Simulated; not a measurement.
# C₂H₈O₂S₂Zr: Born-Oppenheimer dynamics

The runs use an electronic-structure code, Gaussian basis; PBE/def2-SVP with D3(BJ) dispersion.

**1. The relaxed structure**

An earlier PBE0-D4/def2-TZVP relaxation fixed the geometry. Zr takes the def2 core potential; no spin-orbit term is included.

SMILES `C[O][Zr]([SH])([SH])[O]C`, 15 atoms, charge 0, spin multiplicity 1.

Atoms are counted from 1 here; the program's logs count them from 0.

Bond lengths: C1–O2 1.393 Å, C1–H8 1.094 Å, C1–H9 1.094 Å, C1–H10 1.094 Å, O2–Zr3 1.894 Å, Zr3–S4 2.472 Å, Zr3–S5 2.467 Å, Zr3–O6 1.900 Å, S4–H11 1.346 Å, S5–H12 1.347 Å, O6–C7 1.392 Å, C7–H13 1.094 Å, C7–H14 1.094 Å, C7–H15 1.094 Å. Angles: O2–C1–H8 109.9°, O2–C1–H9 110.1°, O2–C1–H10 110.6°, H8–C1–H9 108.7°, H8–C1–H10 108.7°, H9–C1–H10 108.8°, C1–O2–Zr3 173.0°, O2–Zr3–S4 109.9°, O2–Zr3–S5 104.2°, O2–Zr3–O6 115.1°, S4–Zr3–S5 111.6°, S4–Zr3–O6 106.5°, S5–Zr3–O6 109.8°, Zr3–S4–H11 91.0°, Zr3–S5–H12 92.1°, Zr3–O6–C7 170.6°, O6–C7–H13 110.3°, O6–C7–H14 110.0° and more.

**2. Dynamics**

Contents of in.yaml:

```yaml
crystal:
  periodic: [false, false, false]
  atoms:
    - {symbol: C, position_ang: [1.589698, -1.321187, 2.201671]}
    - {symbol: O, position_ang: [1.214666, -0.852385, 0.944627]}
    - {symbol: Zr, position_ang: [0.488757, -0.213485, -0.683503]}
    - {symbol: S, position_ang: [0.022891, -2.111476, -2.197249]}
    - {symbol: S, position_ang: [2.246506, 1.260285, -1.591588]}
    - {symbol: O, position_ang: [-1.138133, 0.752487, -0.515490]}
    - {symbol: C, position_ang: [-2.235050, 1.552439, -0.206495]}
    - {symbol: H, position_ang: [2.648953, -1.111803, 2.376516]}
    - {symbol: H, position_ang: [1.431409, -2.401946, 2.263218]}
    - {symbol: H, position_ang: [1.001864, -0.833797, 2.985450]}
    - {symbol: H, position_ang: [-1.172434, -1.587568, -2.525825]}
    - {symbol: H, position_ang: [1.507207, 1.557498, -2.677320]}
    - {symbol: H, position_ang: [-2.009519, 2.602446, -0.415900]}
    - {symbol: H, position_ang: [-3.098148, 1.253731, -0.809146]}
    - {symbol: H, position_ang: [-2.498655, 1.454751, 0.851034]}
basis:
  gaussian: {orbitals: def2-SVP}
hamiltonian: {xc: {name: PBE}, dispersion: d3bj}
md: {timestep: 1 fs, n_steps: 20, ensemble: nvt_langevin, temperature: 500, initial_velocities: maxwell_boltzmann, friction: 0.01, seed: 396}
```

On the command line:

```console
dft run in.yaml --threads 2 --pin off --events-out ev --progress --plain --max-ram 32768MiB --backend cpu
```

Q: Estimate wall time and peak memory on 2 threads of AMD EPYC 7R13, shared host.

About 2 min, with a peak of 0.79 GiB.
